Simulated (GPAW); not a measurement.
HfGe:

```
Hf Ge
1.0
     3.93351    0.00000    0.00000
    -1.96675    3.40652    0.00000
     0.00000    0.00000    3.50962
Hf Ge
1 1
Direct
  0.00000 0.00000 0.50000
  0.33333 0.66667 0.50000
```

The cell was built by a generator and needn't be a form met in nature.

Base run:

| Property | Result |
| --- | --- |
| Program | GPAW 26.7.0 |
| Functional | LDA |
| Potentials or basis | the program's PAW data sets (release 1.2.1) made for this functional |
| Cutoff | 600 eV |
| Basis | pw |
| k mesh | 8 × 8 × 8 |
| Occupations | fermi-dirac, width 0.05 eV |
| Spin | no spin polarisation |
| Hubbard terms | Hf d U = 3 eV |

Its results: band gap on the k mesh none (metal or under the smearing width); pressure 36.1 GPa.

Problem. After a change of settings the same cell gave: band gap on the k mesh none (metal or under the smearing width); pressure 34.3 GPa. Which change was it?
A. hubbard terms from Hf d U = 3 eV to none
B. hubbard terms from Hf d U = 3 eV to Hf d U = 2 eV
C. hubbard terms from Hf d U = 3 eV to Hf d U = 4 eV

Solution. B.

Caveats: the pressure on the cell as given is tens of GPa; U without spin polarisation on a metal has little footing; the U is typed as a test and isn't derived for this compound.

Wall time of the runs with 2 atoms in the input: LDA single point, 25 s; LDA+U single point (7 runs), 24 to 42 s each. They ran on one thread of Arm Neoverse V1. The times give a sense of scale, and aren't a controlled comparison. The hosts were shared with other jobs.
